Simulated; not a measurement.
**A workflow on CH4 (methane)**

Aim: a single-point energy (singlet CH4, HSE06-D3(BJ)-ATM/pcseg-1), then the energy (doublet H, UHSE06-D3(BJ)-ATM/pcseg-1), then a single-point energy (doublet H, UHSE06-D3(BJ)-ATM/pcseg-1), then a single-point energy (doublet CH3, UHSE06-D3(BJ)-ATM/pcseg-1), then the energy (doublet CH3, UHSE06-D3(BJ)-ATM/pcseg-1) of CH4 and its partners. 

The calculation is run with an electronic-structure code.

**1. Starting point**

CH4: 5 atoms, total charge 0, spin state singlet. As SMILES, `C`. Geometry: relaxed at PBE0-D4/def2-TZVP.

Bond lengths: C1–H2 1.090 Å, C1–H3 1.090 Å, C1–H4 1.090 Å, C1–H5 1.090 Å. Angles: H2–C1–H3 109.5°, H2–C1–H4 109.5°, H2–C1–H5 109.5°, H3–C1–H4 109.5°, H3–C1–H5 109.5°, H4–C1–H5 109.5°.

**2. The energy at HSE06-D3(BJ)-ATM/pcseg-1 (run 1)**

File input.yaml:

```yaml
crystal:
  periodic: [false, false, false]
  atoms:
    - symbol: C
      position_ang: [0.000000, -0.000000, -0.000000]
    - symbol: H
      position_ang: [0.159000, -0.243200, 1.050200]
    - symbol: H
      position_ang: [-1.006700, 0.395200, -0.132900]
    - symbol: H
      position_ang: [0.119700, -0.899500, -0.603300]
    - symbol: H
      position_ang: [0.728100, 0.747400, -0.313900]
basis:
  gaussian:
    orbitals: pcseg-1.json
hamiltonian:
  xc: hse06
  dispersion: d3bjatm
```

The basis set pcseg-1 is read from a file made from the Basis Set Exchange's data (not shown).

On the command line:

```
$ dft run input.yaml --threads 1 --pin off --max-ram 2610MiB --events-out events.jsonl --progress --plain --runs-dir runs
```

Standard output:

```text
Warning: RAYON_NUM_THREADS=1 ignored (pool sized by the plan → 1); use --threads N
Functional definition: HSE06
  name "HSE06"
  parameter a = 0.25
  parameter omega = 0.11/bohr
  exchange = pbe_x - a*pbe_x_sr(omega) + a*exact_x_sr(omega)
  correlation = pbe_c
390 factors; their error is unknown
35 factors; integrals over basis functions are off by at most 7.6e-7 eV
mean field evaluation 1: about -1096.0931 eV, gradient 4.3e1 eV
mean field evaluation 2: about -1094.7560 eV, gradient 4.7e1 eV
mean field evaluation 4: about -1100.6355 eV, gradient 2.5e-2 eV
mean field evaluation 8: about -1100.6253 eV, gradient 4.7e-5 eV
mean field -1100.62534125 eV, -40.4472352601 hartree, gradient 3.6e-5 eV, S^2 0.000000; 0 other end points of the search recorded, 0 dependent functions left out
reference -1100.62536373 eV, -40.4472360865 hartree; 5, 5 occupied and 29, 29 virtual orbitals, 390 factors
Total energy: -1100.64130075 eV, -40.4478217611 hartree
```

Wall time 0.38 s (1 thread of Arm Neoverse V1, shared host).

**3. The H atom: a single-point energy at UHSE06-D3(BJ)-ATM/pcseg-1 (run 2)**

File input.yaml:

```yaml
crystal:
  periodic: [false, false, false]
  atoms:
    - {symbol: H, position_ang: [-1.006700, 0.395200, -0.132900]}
basis:
  gaussian:
    orbitals: pcseg-1.json
total_charge: 0
magnetization:
  spin_polarized: true
  initial_magnetization: 1
hamiltonian:
  xc: {name: HSE06}
  dispersion: d3bjatm
```

The basis set pcseg-1 is read from a file made from the Basis Set Exchange's data (not shown).

Run the same way, it converges to -0.50013 Eh (log not shown).

**4. H among ghost functions: a single-point energy at UHSE06-D3(BJ)-ATM/pcseg-1 (with ghost functions) (run 3)**

File input.yaml:

```yaml
basis:
  gaussian:
    orbitals: pcseg-1.json
    ghost_atoms: [{symbol: C, position_ang: [0.000000, -0.000000, -0.000000]}, {symbol: H, position_ang: [0.159000, -0.243200, 1.050200]}, {symbol: H, position_ang: [0.119700, -0.899500, -0.603300]}, {symbol: H, position_ang: [0.728100, 0.747400, -0.313900]}]
crystal:
  periodic: [false, false, false]
  atoms:
    - {symbol: H, position_ang: [-1.006700, 0.395200, -0.132900]}
magnetization:
  spin_polarized: true
  initial_magnetization: 1
hamiltonian:
  xc: hse06
  dispersion: d3bjatm
```

The basis set pcseg-1 is read from a file made from the Basis Set Exchange's data (not shown).

Run the same way, it converges to -0.50016 Eh (log not shown).

**5. CH3: a single-point energy at UHSE06-D3(BJ)-ATM/pcseg-1 (run 4)**

File molecule.yaml:

```yaml
crystal:
  periodic: [false, false, false]
  atoms:
    - {symbol: C, position_ang: [0.000000, -0.000000, -0.000000]}
    - {symbol: H, position_ang: [0.159000, -0.243200, 1.050200]}
    - {symbol: H, position_ang: [0.119700, -0.899500, -0.603300]}
    - {symbol: H, position_ang: [0.728100, 0.747400, -0.313900]}
basis:
  gaussian: {orbitals: pcseg-1.json}
hamiltonian: {xc: hse06, dispersion: d3bjatm}
magnetization: {spin_polarized: true, initial_magnetization: 1}
```

The basis set pcseg-1 is read from a file made from the Basis Set Exchange's data (not shown).

On the command line:

```
$ dft run molecule.yaml --threads 1 --pin off --max-ram 2610MiB --events-out events.jsonl --progress --plain --runs-dir runs
```

Standard output:

```text
Warning: RAYON_NUM_THREADS=1 ignored (pool sized by the plan → 1); use --threads N
[... 6 set-up lines as earlier in the session ...]
333 factors; their error is unknown
30 factors; integrals over basis functions are off by at most 1.2e-6 eV
mean field evaluation 1: about -1079.6391 eV, gradient 2.1e1 eV
mean field evaluation 2: about -1079.6344 eV, gradient 2.1e1 eV
mean field evaluation 4: about -1081.9774 eV, gradient 2.0e-1 eV
mean field evaluation 8: about -1081.9696 eV, gradient 2.3e-3 eV
mean field -1081.96964149 eV, -39.7616509392 hartree, gradient 7.6e-5 eV, S^2 0.752769; 0 other end points of the search recorded, 0 dependent functions left out
reference -1081.96966353 eV, -39.7616517495 hartree; 5, 4 occupied and 24, 25 virtual orbitals, 333 factors
Total energy: -1081.98131576 eV, -39.7620799610 hartree
```

It took 0.5 s on 1 thread of Arm Neoverse V1, shared host.

**6. CH3 among ghost functions: a single-point energy at UHSE06-D3(BJ)-ATM/pcseg-1 (with ghost functions) (run 5)**

File job.yaml:

```yaml
crystal:
  periodic: [false, false, false]
  atoms:
    - {symbol: C, position_ang: [0.000000, -0.000000, -0.000000]}
    - {symbol: H, position_ang: [0.159000, -0.243200, 1.050200]}
    - {symbol: H, position_ang: [0.119700, -0.899500, -0.603300]}
    - {symbol: H, position_ang: [0.728100, 0.747400, -0.313900]}
basis:
  gaussian:
    orbitals: pcseg-1.json
    ghost_atoms: [{symbol: H, position_ang: [-1.006700, 0.395200, -0.132900]}]
total_charge: 0
magnetization: {spin_polarized: true, initial_magnetization: 1}
hamiltonian: {xc: hse06, dispersion: d3bjatm}
```

The basis set pcseg-1 is read from a file made from the Basis Set Exchange's data (not shown).

On the command line:

```
$ dft run job.yaml --threads 1 --pin off --max-ram 2610MiB --events-out events.jsonl --progress --plain --runs-dir runs
```

Standard output:

```text
Warning: RAYON_NUM_THREADS=1 ignored (pool sized by the plan → 1); use --threads N
[... 6 set-up lines as earlier in the session ...]
373 factors; their error is unknown
35 factors; integrals over basis functions are off by at most 8.5e-7 eV
mean field evaluation 1: about -1079.6306 eV, gradient 2.1e1 eV
mean field evaluation 2: about -1079.6052 eV, gradient 2.1e1 eV
mean field evaluation 4: about -1081.9844 eV, gradient 2.2e-1 eV
mean field evaluation 8: about -1081.9763 eV, gradient 1.5e-2 eV
mean field -1081.97633661 eV, -39.7618969804 hartree, gradient 3.7e-5 eV, S^2 0.752946; 0 other end points of the search recorded, 0 dependent functions left out
reference -1081.97635792 eV, -39.7618977635 hartree; 5, 4 occupied and 29, 30 virtual orbitals, 373 factors
Total energy: -1081.98801014 eV, -39.7623259750 hartree
```

Run time: 0.75 s. Hardware: 1 thread of Arm Neoverse V1, shared host.

**7. What came out**

| quantity | value |
| --- | --- |
| run 1, HSE06-D3(BJ)-ATM/pcseg-1: total energy | -40.44782 Eh |
| run 1, HSE06-D3(BJ)-ATM/pcseg-1: dispersion energy | -1.54 kJ/mol |
| H atom: total energy | -0.50013 Eh |
| H atom: ⟨S²⟩ | 0.750 |
| H among ghost functions: total energy | -0.50016 Eh |
| H among ghost functions: ⟨S²⟩ | 0.750 |
| CH3: total energy | -39.76208 Eh |
| CH3: dispersion energy | -1.12 kJ/mol |
| CH3: ⟨S²⟩ | 0.753 |
| CH3 among ghost functions: total energy | -39.76233 Eh |
| CH3 among ghost functions: dispersion energy | -1.12 kJ/mol |
| CH3 among ghost functions: ⟨S²⟩ | 0.753 |
| interaction energy of the rigid parts H and CH3 (parts in their own basis) | -5.051 eV |
| interaction energy of the rigid parts H and CH3 (parts in the whole basis, counterpoise) | -5.043 eV |

In words: The interaction energy of the rigid parts H and CH3 (parts in their own basis) is −5.05 eV (−487 kJ/mol): the parts attract. The interaction energy of the rigid parts H and CH3 (parts in the whole basis, counterpoise) is −5.04 eV (−487 kJ/mol): the parts attract. The basis-set superposition error is 0.7 kJ/mol.
